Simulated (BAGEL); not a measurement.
**CH5BO2 (SMILES COBO) at HF/cc-pVDZ (density fitting with qzvpp-jkfit)**

Aim: the energy change on altering one bond length of CH5BO2 at HF/cc-pVDZ (density fitting with qzvpp-jkfit), from 2 runs. 

The results are computed with BAGEL 1.2.2.

### 1 The system as given

CH5BO2: 9 atoms, total charge 0, spin state singlet. SMILES: `COBO`. The coordinates come from a PBE0-D4/def2-TZVP relaxation. This is one conformer, not always the lowest.

Bond lengths: C1–O2 1.410 Å, O2–B3 1.356 Å, B3–O4 1.356 Å, C1–H5 1.094 Å, C1–H6 1.092 Å, C1–H7 1.092 Å, B3–H8 1.199 Å, O4–H9 0.962 Å. Some angles: C1–O2–B3 121.7°, O2–B3–O4 119.6°, O2–C1–H5 111.5°, O2–C1–H6 109.2°, O2–C1–H7 109.3°, O2–B3–H8 121.8°, O4–B3–H8 118.6°, B3–O4–H9 112.1°, H5–C1–H6 109.1°, H5–C1–H7 109.0°.

### 2 A single-point energy at HF/cc-pVDZ (density fitting with qzvpp-jkfit)

hf.json reads:

```json
{ "bagel": [

{
  "title": "molecule",
  "basis": "cc-pvdz.json",
  "df_basis": "qzvpp-jkfit",
  "angstrom": true,
  "geometry": [
    { "atom": "C", "xyz": [       0.281800,       0.801900,      -1.057400 ] },
    { "atom": "O", "xyz": [      -0.113500,       0.454800,       0.251000 ] },
    { "atom": "B", "xyz": [      -0.134900,      -0.834100,       0.671600 ] },
    { "atom": "O", "xyz": [      -0.524600,      -1.118500,       1.938500 ] },
    { "atom": "H", "xyz": [       0.568100,      -0.079800,      -1.637600 ] },
    { "atom": "H", "xyz": [       1.131400,       1.486400,      -1.006200 ] },
    { "atom": "H", "xyz": [      -0.544800,       1.307500,      -1.561700 ] },
    { "atom": "H", "xyz": [       0.183900,      -1.738400,      -0.047600 ] },
    { "atom": "H", "xyz": [      -0.758900,      -0.326300,       2.432200 ] }
  ]
},

{ "title": "hf" },

{ "title": "print", "file": "orbitals.molden", "orbitals": true }

]}
```

The basis set cc-pVDZ is read from a file made from the Basis Set Exchange's data (not shown).

Started as:

```console
$ BAGEL_NUM_THREADS=1 BAGEL hf.json > hf.out
```

The log of the run:

```text
* using 1 threads per process

  ===============================================================
  ===============================================================

  *** Geometry ***

  { "atom" : "C", "xyz" : [      0.532525,      1.515371,     -1.998196 ] },
  { "atom" : "O", "xyz" : [     -0.214484,      0.859447,      0.474321 ] },
  { "atom" : "B", "xyz" : [     -0.254924,     -1.576221,      1.269140 ] },
  { "atom" : "O", "xyz" : [     -0.991350,     -2.113659,      3.663234 ] },
  { "atom" : "H", "xyz" : [      1.073553,     -0.150800,     -3.094616 ] },
  { "atom" : "H", "xyz" : [      2.138036,      2.808889,     -1.901442 ] },
  { "atom" : "H", "xyz" : [     -1.029523,      2.470817,     -2.951185 ] },
  { "atom" : "H", "xyz" : [      0.347521,     -3.285100,     -0.089951 ] },
  { "atom" : "H", "xyz" : [     -1.434113,     -0.616618,      4.596192 ] },

  Number of auxiliary basis functions:      394

  Since a DF basis is specified, we compute 2- and 3-index integrals:
    o Being stored without compression. Storage requirement is 0.021 GB

  Number of basis functions:       81
  Number of electrons      :       32

    * METHOD: MOLECULE                             0.16

  *** RHF ***

  === Nuclear Repulsion ===
   115.4389504612

      * DIIS with orbital gradients will be used.

  === RHF iteration (cc-pvdz.json) ===
      0       -215.04754026          0.01800046           0.04
      1       -215.22122117          0.01159639           0.04
      2       -215.29401921          0.00151624           0.04
      3       -215.29560142          0.00033678           0.04
      4       -215.29565641          0.00008441           0.04
      5       -215.29566057          0.00002845           0.04
      6       -215.29566105          0.00000983           0.04
      7       -215.29566113          0.00000226           0.04
      8       -215.29566114          0.00000082           0.04
      9       -215.29566114          0.00000021           0.04
     10       -215.29566114          0.00000010           0.04
     11       -215.29566114          0.00000002           0.04
     12       -215.29566114          0.00000001           0.04
    * SCF iteration converged.

    * Permanent dipole moment:
           (   -0.088778,    -0.587896,     0.438511) a.u.

    * METHOD: HF                                   0.63

    * METHOD: PRINT                                0.02

  ===============================================================
```

It took 0.93 s on 1 thread of Arm Neoverse V1, shared host; peak memory 0.092 GiB.

### 3 The distorted shape at the same level

hf.json reads:

```json
{ "bagel": [

{
  "title": "molecule",
  "basis": "cc-pvdz.json",
  "df_basis": "qzvpp-jkfit",
  "angstrom": true,
  "geometry": [
    { "atom": "C", "xyz": [       0.405793,       0.726058,      -0.981753 ] },
    { "atom": "O", "xyz": [       0.010493,       0.378958,       0.326647 ] },
    { "atom": "B", "xyz": [      -0.010907,      -0.909942,       0.747247 ] },
    { "atom": "O", "xyz": [      -0.400607,      -1.194342,       2.014147 ] },
    { "atom": "H", "xyz": [       0.692093,      -0.155642,      -1.561953 ] },
    { "atom": "H", "xyz": [       1.255393,       1.410558,      -0.930553 ] },
    { "atom": "H", "xyz": [      -0.544800,       1.307500,      -1.561700 ] },
    { "atom": "H", "xyz": [       0.307893,      -1.814242,       0.028047 ] },
    { "atom": "H", "xyz": [      -0.634907,      -0.402142,       2.507847 ] }
  ]
},

{
  "title": "hf"
},

{
  "title": "print",
  "file": "orbitals.molden",
  "orbitals": true
}

]}
```

The basis set cc-pVDZ is read from a file made from the Basis Set Exchange's data (not shown).

Started as:

```console
$ BAGEL_NUM_THREADS=1 BAGEL hf.json > hf.out
```

The log of the run:

```text
* using 1 threads per process

  ===============================================================
  ===============================================================

  *** Geometry ***

  { "atom" : "C", "xyz" : [      0.766838,      1.372051,     -1.855244 ] },
  { "atom" : "O", "xyz" : [      0.019829,      0.716127,      0.617273 ] },
  { "atom" : "B", "xyz" : [     -0.020611,     -1.719541,      1.412092 ] },
  { "atom" : "O", "xyz" : [     -0.757038,     -2.256979,      3.806186 ] },
  { "atom" : "H", "xyz" : [      1.307866,     -0.294121,     -2.951663 ] },
  { "atom" : "H", "xyz" : [      2.372349,      2.665568,     -1.758490 ] },
  { "atom" : "H", "xyz" : [     -1.029523,      2.470817,     -2.951185 ] },
  { "atom" : "H", "xyz" : [      0.581833,     -3.428421,      0.053001 ] },
  { "atom" : "H", "xyz" : [     -1.199800,     -0.759938,      4.739144 ] },

  Number of auxiliary basis functions:      394

  Since a DF basis is specified, we compute 2- and 3-index integrals:
    o Being stored without compression. Storage requirement is 0.021 GB

  Number of basis functions:       81
  Number of electrons      :       32

    * METHOD: MOLECULE                             0.16

  *** RHF ***

  === Nuclear Repulsion ===
   114.8319056044

      * DIIS with orbital gradients will be used.

  === RHF iteration (cc-pvdz.json) ===
      0       -215.03195624          0.01792645           0.04
      1       -215.20586789          0.01167359           0.04
      2       -215.28034301          0.00151295           0.04
      3       -215.28195665          0.00033210           0.04
      4       -215.28201261          0.00008963           0.04
      5       -215.28201747          0.00002986           0.04
      6       -215.28201804          0.00001012           0.04
      7       -215.28201813          0.00000234           0.04
      8       -215.28201813          0.00000086           0.04
      9       -215.28201813          0.00000019           0.04
     10       -215.28201813          0.00000009           0.04
     11       -215.28201813          0.00000002           0.04
     12       -215.28201813          0.00000001           0.04
    * SCF iteration converged.

    * Permanent dipole moment:
           (   -0.133899,    -0.544310,     0.389347) a.u.

    * METHOD: HF                                   0.61

    * METHOD: PRINT                                0.02

  ===============================================================
```

Wall time 0.91 s (1 thread of Arm Neoverse V1, shared host); peak memory 0.092 GiB.

### 4 What came out

At HF/cc-pVDZ (density fitting with qzvpp-jkfit):

```
                                                         quantity          value
                                        first shape: total energy  -215.29566 Eh
                                       first shape: dipole moment         1.88 D
                                         first shape: HOMO energy      -12.45 eV
                                         first shape: LUMO energy        5.04 eV
                                       first shape: HOMO–LUMO gap       17.50 eV
                                    distorted shape: total energy  -215.28202 Eh
                                   distorted shape: dipole moment         1.73 D
                                     distorted shape: HOMO energy      -12.24 eV
                                     distorted shape: LUMO energy        4.96 eV
                                   distorted shape: HOMO–LUMO gap       17.20 eV
energy change with the C1–H7 bond stretched from 1.092 to 1.256 Å       0.371 eV
```

With the C1–H7 bond stretched from 1.092 to 1.256 Å the energy rises by 0.37 eV (8.6 kcal/mol). The first shape isn't relaxed at this level, so the change isn't measured from a minimum.
